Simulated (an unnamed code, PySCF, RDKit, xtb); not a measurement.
# ZnSi2HO−: a search for the lowest isomer, part 2 of 2

Only the formula ZnSi2HO− is given (charge -1). Aim: find the structure of lowest free energy at 298.15 K, then its properties.

xtb, the unnamed code and PySCF; isolated molecules. The steps go on from the part before.

## 12. c185ar at CCSD(T)/def2-SVPD

Input file input.yaml:

```yaml
crystal:
  periodic: [false, false, false]
  atoms:
    - symbol: O
      position_ang: [-1.559173, 2.029579, 1.835519]
    - symbol: Si
      position_ang: [-1.583162, 2.067765, 0.182267]
    - symbol: Si
      position_ang: [-0.109269, 0.825882, -0.973591]
    - symbol: Zn
      position_ang: [-0.013562, 0.718225, 1.471833]
    - symbol: H
      position_ang: [-2.661222, 2.990902, -0.352669]
basis:
  gaussian: {orbitals: def2-SVPD}
total_charge: -1
magnetization: {spin_polarized: false}
correlation: {method: ccsd_t, frozen_orbitals: {O: 1, Si: 5, Zn: 5, H: 0}}
```

Run with:

```
$ dft run input.yaml --threads 2 --pin off --max-ram 4350MiB --events-out events.jsonl --progress --plain --runs-dir runs
```

What it wrote, shortened:

```text
Warning: RAYON_NUM_THREADS=2 ignored (pool sized by the plan → 2); use --threads N
Functional definition: HF
  name "HF"
[...]
1075 factors; integrals over basis functions are off by at most 1.1e-3 eV
[...]
mean field -66140.37379435 eV, -2430.6139053868 hartree, gradient 1.5e-6 eV, S^2 0.000000; 3 other end points of the search recorded, 0 dependent functions left out; unrestricted orbitals would lower it
[...]
16 core orbitals not correlated, not the lowest: weight in the atoms' cores, before any rotation towards them, 1.000 or more for the frozen orbitals, at most 0.000 for the correlated occupied ones
reference -66140.37379435 eV, -2430.6139053868 hartree; 18, 18 occupied and 79, 79 virtual orbitals, 1075 factors
second order -21.56803162 eV of doubles, -0.00000000 eV of singles
cycle   1  -20.21448390 eV  change     1.4e0 eV  update   1.7e-1
[...]
cycle  12  -21.23164302 eV  change   -2.5e-5 eV  update   2.4e-5
perturbative correction -1.02673585 eV, -0.0377318467 hartree
Total energy: -66162.63217322 eV, -2431.4318857231 hartree
```

Run time: 20 s. Hardware: 2 threads of Arm Neoverse V1, shared host; peak memory 0.55 GiB.

For c494ar, c185ar the log finds that unrestricted Hartree-Fock orbitals lie lower, a sign to watch the closed-shell reference there.

## 13. Free energies and the winner

Energies in kcal/mol from c494ar; G adds the thermal terms to the CCSD(T)/def2-SVPD + MP2/def2-TZVPPD - MP2/def2-SVPD energy. The columns left of the relaxed level are at the tight-binding geometries, except for labels with r, relaxed at the screening level.

| label | SMILES | spin | r2SCAN-D4/def2-SVPD | PBE0-D3(BJ)/def2-SVPD | HF/def2-SVPD | MP2/def2-SVPD | CCSD(T)/def2-SVPD + MP2/def2-TZVPPD - MP2/def2-SVPD | G | share at equilibrium | T1 |
| --- | --- | --- | --- | --- | --- | --- | --- | --- | --- | --- |
| c494ar | [O]1[Si][SiH][Zn]1 ‡ | singlet | 0.0 | 0.0 | 0.0 | 0.0 | 0.0 | 0.0 | 83.7 % | 0.025 |
| c089ar | [Zn][O][Si]1[H][Si]1 ‡ | singlet | 10.4 | 9.1 | -1.3 | 7.9 | 3.3 | 1.0 | 14.7 % | 0.019 |
| c185ar | [O]1[SiH]2[Si][Zn]12 ‡ | singlet | 1.9 | 3.0 | 4.8 | 0.9 | 1.0 | 2.4 | 1.5 % | 0.020 |

‡ marks the bonded skeleton alone, with all bonds drawn single: no Lewis structure was assigned that passes a check against the bond lengths.

Lowest found: c494ar, `[O]1[Si][SiH][Zn]1` ‡, a singlet of point group C1. Bond lengths: O1–Si2 1.661 Å, Si2–Si3 2.430 Å, O1–Zn4 1.985 Å, Si3–Zn4 2.421 Å, Si3–H5 1.539 Å. Angles: O1–Si2–Si3 105.5°, Si2–O1–Zn4 91.5°, Si2–Si3–Zn4 65.4°, O1–Zn4–Si3 96.1°, Si2–Si3–H5 94.1°, Zn4–Si3–H5 99.7°.

```xyz
5

O    -3.6089    2.4060   -1.3939
Si   -2.7022    1.1453   -0.8052
Si   -2.9911   -0.6638   -2.4020
Zn   -4.4624    1.2280   -2.7442
H    -3.8685   -1.5061   -1.4583
```

‡ marks the bonded skeleton alone, with all bonds drawn single: no Lewis structure was assigned that passes a check against the bond lengths.

## 14. Density, orbitals and dipole (PBE0/def2-TZVPD)

Input file input.yaml:

```yaml
crystal:
  periodic: [false, false, false]
  atoms:
    - {symbol: O, position_ang: [-3.608934, 2.406035, -1.393938]}
    - {symbol: Si, position_ang: [-2.702172, 1.145333, -0.805234]}
    - {symbol: Si, position_ang: [-2.991061, -0.663772, -2.401965]}
    - {symbol: Zn, position_ang: [-4.462423, 1.228030, -2.744211]}
    - {symbol: H, position_ang: [-3.868458, -1.506119, -1.458290]}
basis:
  gaussian: {orbitals: def2-TZVPD}
total_charge: -1
output: {forces: true, orbitals: {seedname: orbitals}}
hamiltonian: {xc: pbe0}
```

Run with:

```
$ dft run input.yaml --threads 2 --pin off --max-ram 4350MiB --events-out events.jsonl --progress --plain --runs-dir runs
```

What it wrote, shortened:

```text
Warning: RAYON_NUM_THREADS=2 ignored (pool sized by the plan → 2); use --threads N
[... 2 set-up lines as earlier in the session ...]
[...]
1364 factors; their error is unknown
[...]
mean field -66225.03710442 eV, -2433.7252246449 hartree, gradient 2.3e-5 eV, S^2 0.000000; 0 other end points of the search recorded, 0 dependent functions left out
[...]
reference -66225.03713909 eV, -2433.7252259193 hartree; 34, 34 occupied and 152, 152 virtual orbitals, 1364 factors
[...]
Atom 0 at    -3.608934     2.406035    -1.393938 Å, force     0.506378    -0.610707     0.383298 eV/Å
Atom 1 at    -2.702172     1.145333    -0.805234 Å, force    -0.570086     0.620396    -0.463361 eV/Å
Atom 2 at    -2.991061    -0.663772    -2.401965 Å, force    -0.006261    -0.039856     0.098955 eV/Å
Atom 3 at    -4.462423     1.228030    -2.744211 Å, force     0.030126    -0.027735     0.031028 eV/Å
Atom 4 at    -3.868458    -1.506119    -1.458290 Å, force     0.039843     0.057903    -0.049920 eV/Å
Dipole moment:    -0.519295     0.389731    -0.204674 e Å
```

Wall time 7.8 s (2 threads of Arm Neoverse V1, shared host); peak memory 0.56 GiB.

## 15. Frequencies after a tight-binding relaxation (GFN2-xTB)

Input file start.xyz:

```xyz
5
c494ar
O     -3.608934     2.406035    -1.393938
Si    -2.702172     1.145333    -0.805234
Si    -2.991061    -0.663772    -2.401965
Zn    -4.462423     1.228030    -2.744211
H     -3.868458    -1.506119    -1.458290
```

Run with:

```
$ xtb start.xyz --gfn 2 --ohess tight --chrg -1
```

What it wrote, shortened:

```text
[...]
         ::                     SUMMARY                     ::
         :::::::::::::::::::::::::::::::::::::::::::::::::::::
         :: total energy              -8.748024020580 Eh    ::
         :: gradient norm              0.000167754550 Eh/a0 ::
         :: HOMO-LUMO gap              0.883521369722 eV    ::
         ::.................................................::
         :: SCC energy                -8.781183569154 Eh    ::
         :: -> isotropic ES            0.221184594483 Eh    ::
         :: -> anisotropic ES         -0.044638204450 Eh    ::
         :: -> anisotropic XC         -0.028576912956 Eh    ::
         :: -> dispersion             -0.024782646305 Eh    ::
         :: repulsion energy           0.033159548574 Eh    ::
         :: add. restraining           0.000000000000 Eh    ::
         :: total charge              -1.000000000000 e     ::
         :::::::::::::::::::::::::::::::::::::::::::::::::::::
[...]
          | TOTAL ENERGY               -8.748024020597 Eh   |
          | TOTAL ENTHALPY             -8.732120703990 Eh   |
          | TOTAL FREE ENERGY          -8.770636941347 Eh   |
          | GRADIENT NORM               0.000167739032 Eh/α |
[...]
```

## 16. Electronic excitations (TD-B3LYP/def2-SVPD)

An in-house driver calls PySCF's response routines at TD-B3LYP/def2-SVPD; it has no typed input.

What it wrote:

```text
coarse grid: 27920 points
cycle   1  E = -2433.5973025716  dE = -2.099e-02  |g| = 1.065e+00  |ddm| = 2.790e+00
cycle   2  E = -2429.8116383491  dE =  3.786e+00  |g| = 3.416e+00  |ddm| = 7.680e+00
cycle   3  E = -2433.7569066320  dE = -3.945e+00  |g| = 5.340e-01  |ddm| = 7.282e+00
cycle   4  E = -2433.7699573630  dE = -1.305e-02  |g| = 5.231e-01  |ddm| = 1.836e+00
cycle   5  E = -2433.8440476346  dE = -7.409e-02  |g| = 9.302e-02  |ddm| = 9.229e-01
cycle   6  E = -2433.8465354682  dE = -2.488e-03  |g| = 5.276e-02  |ddm| = 2.599e-01
cycle   7  E = -2433.8475150192  dE = -9.796e-04  |g| = 1.607e-02  |ddm| = 1.026e-01
cycle   8  E = -2433.8476050217  dE = -9.000e-05  |g| = 4.158e-03  |ddm| = 3.037e-02
cycle   9  E = -2433.8476106946  dE = -5.673e-06  |g| = 1.040e-03  |ddm| = 8.332e-03
final grid: 53472 points
cycle  10  E = -2433.8475481338  dE =  1.312e-06  |g| = 2.258e-03  |ddm| = 6.562e-03
cycle  11  E = -2433.8475384447  dE =  9.689e-06  |g| = 6.250e-03  |ddm| = 1.309e-02
cycle  12  E = -2433.8475497494  dE = -1.130e-05  |g| = 6.853e-04  |ddm| = 8.297e-03
cycle  13  E = -2433.8475498978  dE = -1.484e-07  |g| = 5.809e-05  |ddm| = 1.406e-03
cycle  14  E = -2433.8475498989  dE = -1.080e-09  |g| = 1.969e-05  |ddm| = 1.589e-04
cycle  15  E = -2433.8475498990  dE = -9.095e-11  |g| = 5.618e-06  |ddm| = 3.917e-05
converged SCF energy = -2433.8475498990

Static polarisability (au): isotropic 151.989, principal 101.713 158.540 195.714

Singlet excitations
state   eV       nm        f      main configurations
  1   1.5438    803.1   0.00764   H->L 0.91
  2   2.0783    596.6   0.01493   H->L+1 0.94
  3   2.8683    432.3   0.06167   H-1->L 0.47, H->L+2 0.28, H-1->L+1 0.19
  4   2.9832    415.6   0.02217   H->L+2 0.61, H-1->L+1 0.32
  5   3.3124    374.3   0.18171   H-1->L+1 0.38, H-1->L 0.30, H-2->L 0.09
  6   3.4872    355.5   0.07497   H->L+3 0.88
  7   3.8672    320.6   0.09159   H-2->L 0.74, H->L+5 0.13
  8   4.0595    305.4   0.06620   H->L+4 0.87

Triplet excitations (Tamm-Dancoff, eV): 1.0161 1.4434 1.8527
```

The roots found:

| excited state | energy (eV) | strength |
| --- | --- | --- |
| 1 | 1.544 | 0.0076 |
| 2 | 2.078 | 0.0149 |
| 3 | 2.868 | 0.0617 |
| 4 | 2.983 | 0.0222 |
| 5 | 3.312 | 0.1817 |
| 6 | 3.487 | 0.0750 |
| 7 | 3.867 | 0.0916 |
| 8 | 4.059 | 0.0662 |

## 17. NMR shieldings (GIAO PBE0/pcSseg-1)

An in-house driver calls PySCF's response routines at GIAO PBE0/pcSseg-1; it has no typed input.

What it wrote:

```text
coarse grid: 27920 points
cycle   1  E = -2433.1873023002  dE = -5.886e-02  |g| = 1.275e+00  |ddm| = 2.515e+00
cycle   2  E = -2431.0281948471  dE =  2.159e+00  |g| = 3.186e+00  |ddm| = 3.887e+00
cycle   3  E = -2433.3003036550  dE = -2.272e+00  |g| = 7.268e-01  |ddm| = 3.404e+00
cycle   4  E = -2433.4256086626  dE = -1.253e-01  |g| = 3.153e-01  |ddm| = 1.224e+00
cycle   5  E = -2433.4408829020  dE = -1.527e-02  |g| = 7.274e-02  |ddm| = 2.588e-01
cycle   6  E = -2433.4421760201  dE = -1.293e-03  |g| = 3.354e-02  |ddm| = 1.540e-01
cycle   7  E = -2433.4424314326  dE = -2.554e-04  |g| = 1.034e-02  |ddm| = 4.713e-02
cycle   8  E = -2433.4424594344  dE = -2.800e-05  |g| = 2.370e-03  |ddm| = 1.466e-02
cycle   9  E = -2433.4424608166  dE = -1.382e-06  |g| = 4.633e-04  |ddm| = 3.244e-03
final grid: 53472 points
cycle  10  E = -2433.4424336836  dE =  4.234e-08  |g| = 7.149e-04  |ddm| = 2.071e-03
cycle  11  E = -2433.4424331236  dE =  5.600e-07  |g| = 1.660e-03  |ddm| = 3.042e-03
cycle  12  E = -2433.4424338254  dE = -7.017e-07  |g| = 2.228e-04  |ddm| = 1.951e-03
cycle  13  E = -2433.4424338387  dE = -1.330e-08  |g| = 2.735e-05  |ddm| = 3.219e-04
cycle  14  E = -2433.4424338389  dE = -2.738e-10  |g| = 7.906e-06  |ddm| = 6.136e-05
converged SCF energy = -2433.4424338389

GIAO shielding tensors (ppm)
atom      isotropic    diamagn.    paramagn.     s11        s22        s33       span
  0 O     -412.381     394.140    -806.521   -791.780   -397.285    -48.079    743.701
  1 Si    -227.567     879.525   -1107.092  -1088.843     78.116    328.027   1416.870
  2 Si      -0.485     879.713    -880.198   -875.700    300.548    573.696   1449.396
  3 Zn    1954.856    2530.056    -575.200   1751.359   1966.772   2146.435    395.076
  4 H       22.582      29.487      -6.905     13.681     26.155     27.910     14.229
```

Isotropic shieldings (absolute, not shifts):

| atoms | shielding (ppm) |
| --- | --- |
| O1 | -412.4 |
| Si2 | -227.6 |
| Si3 | -0.5 |
| Zn4 | 1954.9 |
| H5 | 22.58 |

## 18. One electron fewer at the same geometry (PBE0/def2-TZVPD)

Input file input.yaml:

```yaml
crystal:
  periodic: [false, false, false]
  atoms:
    - symbol: O
      position_ang: [-3.608934, 2.406035, -1.393938]
    - symbol: Si
      position_ang: [-2.702172, 1.145333, -0.805234]
    - symbol: Si
      position_ang: [-2.991061, -0.663772, -2.401965]
    - symbol: Zn
      position_ang: [-4.462423, 1.228030, -2.744211]
    - symbol: H
      position_ang: [-3.868458, -1.506119, -1.458290]
basis:
  gaussian:
    orbitals: def2-TZVPD
magnetization:
  spin_polarized: true
  initial_magnetization: 1
hamiltonian:
  xc: pbe0
```

Run with:

```
$ dft run input.yaml --threads 2 --pin off --max-ram 4350MiB --events-out events.jsonl --progress --plain --runs-dir runs
```

What it wrote, shortened:

```text
Warning: RAYON_NUM_THREADS=2 ignored (pool sized by the plan → 2); use --threads N
[... 2 set-up lines as earlier in the session ...]
[...]
1364 factors; their error is unknown
[...]
mean field -66223.01820791 eV, -2433.6510315667 hartree, gradient 3.5e-5 eV, S^2 0.769508; 4 other end points of the search recorded, 0 dependent functions left out
reference -66223.01824345 eV, -2433.6510328729 hartree; 34, 33 occupied and 152, 153 virtual orbitals, 1364 factors
Total energy: -66223.01824345 eV, -2433.6510328729 hartree
```

Wall time 19 s (2 threads of Arm Neoverse V1, shared host); peak memory 0.74 GiB.

Difference from the parent: 2.02 eV.

## 19. The triplet at the same geometry (PBE0/def2-TZVPD)

Edit input.yaml of step 18 so:

```diff
@@ -14,8 +14,5 @@
 basis:
-  gaussian:
-    orbitals: def2-TZVPD
-magnetization:
-  spin_polarized: true
-  initial_magnetization: 1
-hamiltonian:
-  xc: pbe0
+  gaussian: {orbitals: def2-TZVPD}
+total_charge: -1
+magnetization: {spin_polarized: true, initial_magnetization: 2}
+hamiltonian: {xc: {name: PBE0}}
```

Run with:

```
$ dft run input.yaml --threads 2 --pin off --max-ram 4350MiB --events-out events.jsonl --progress --plain --runs-dir runs
```

What it wrote, shortened:

```text
Warning: RAYON_NUM_THREADS=2 ignored (pool sized by the plan → 2); use --threads N
[... 2 set-up lines as earlier in the session ...]
[...]
1364 factors; their error is unknown
[...]
mean field -66224.11452632 eV, -2433.6913205251 hartree, gradient 4.3e-6 eV, S^2 2.022462; 5 other end points of the search recorded, 0 dependent functions left out
reference -66224.11456626 eV, -2433.6913219930 hartree; 35, 33 occupied and 151, 153 virtual orbitals, 1364 factors
Total energy: -66224.11456626 eV, -2433.6913219930 hartree
```

It took 25 s on 2 threads of Arm Neoverse V1, shared host; peak memory 0.75 GiB.

It lies 0.92 eV above the singlet.

## 20. Stability of the closed-shell solution (PBE0/def2-SVP)

Input file calc.py:

```python
from pyscf import gto, dft

mol = gto.M(
    atom='''
O   -3.608934   2.406035  -1.393938
Si  -2.702172   1.145333  -0.805234
Si  -2.991061  -0.663772  -2.401965
Zn  -4.462423   1.228030  -2.744211
H   -3.868458  -1.506119  -1.458290
''',
    max_memory=3100,
    charge=-1,
    basis='def2-svp',
    verbose=3,
)

mf = dft.RKS(mol)
mf.xc = 'pbe0'
mf = mf.density_fit(auxbasis='def2-universal-jkfit')
mf.max_cycle = 100
mf.grids.level = 3
mf.kernel()
if not mf.converged:
    mf = mf.newton().run(mf.mo_coeff, mf.mo_occ)

e_final = mf.e_tot
print('E(%s) = %.9f' % ('PBE0', e_final))
mo_i, mo_e, stable_i, stable_e = mf.stability(internal=True, external=True, return_status=True)
print('stable: internal', stable_i, 'external', stable_e)
```

Run with:

```
$ OMP_NUM_THREADS=2 python calc.py
```

What it wrote:

```text
converged SCF energy = -2433.16015576724
E(PBE0) = -2433.160155767
<class 'pyscf.df.df_jk.DFRKS'> wavefunction is stable in the internal stability analysis
<class 'pyscf.df.df_jk.DFRKS'> wavefunction is stable in the real -> complex stability analysis
<class 'pyscf.df.df_jk.DFRKS'> wavefunction is stable in the RHF/RKS -> UHF/UKS stability analysis
stable: internal True external True
```

## 21. Results

This closing draws on all 2 parts.

| quantity | value |
| --- | --- |
| lowest structure found | [O]1[Si][SiH][Zn]1 ‡, singlet, C1 |
| next finalist | [Zn][O][Si]1[H][Si]1 ‡, singlet, 1.0 kcal/mol higher in G |
| share at equilibrium, among the finalists | 83.7 % |
| funnel | 47 starts, 16 minima at GFN2-xTB, 8 screening runs, 5 rescued, 6 relaxed, 3 ranked |
| harmonic wavenumbers, lowest and highest (PBE0-D3(BJ)/def2-SVPD) | 118 and 1986 cm⁻¹ |
| rotational constants, same geometry | 0.1261, 0.1098, 0.05979 cm⁻¹ |
| HOMO energy (PBE0/def2-TZVPD) | -0.54 eV |
| LUMO energy (PBE0/def2-TZVPD) | 1.96 eV |
| HOMO–LUMO gap (to an unbound level, set by the basis) (PBE0/def2-TZVPD) | 2.50 eV |
| lowest excitation (TD-B3LYP/def2-SVPD) | 1.54 eV (f = 0.008) |
| strongest of the states computed, same level | 3.31 eV (f = 0.182) |
| lowest triplet excitation, same level, Tamm-Dancoff | 1.02 eV |
| vertical detachment energy | 2.02 eV |
| vertical triplet less singlet | +0.92 eV |

**Reading.** The search ends on `[O]1[Si][SiH][Zn]1` ‡. Its margin of 1.0 kcal/mol is inside the likely error of CCSD(T)/def2-SVPD + MP2/def2-TZVPPD - MP2/def2-SVPD with harmonic terms (about 1.5 kcal/mol), so the order of the first two is not settled. r2SCAN-D4/def2-SVPD, PBE0-D3(BJ)/def2-SVPD and MP2/def2-SVPD already put its bonding pattern lowest among the structures in one piece; HF/def2-SVPD favours the singlet [Zn][O][Si]1[H][Si]1 ‡. A large T1 diagnostic among the finalists warns that one reference determinant may not suffice. It concerns: the winner. In an anion, excitations above the detachment energy lie in the continuum and hang on the basis, so they needn't be bound states. The search is not exhaustive (a finite list of starts, one conformer a finalist), so a lower isomer can't be ruled out.

‡ marks the bonded skeleton alone, with all bonds drawn single: no Lewis structure was assigned that passes a check against the bond lengths.
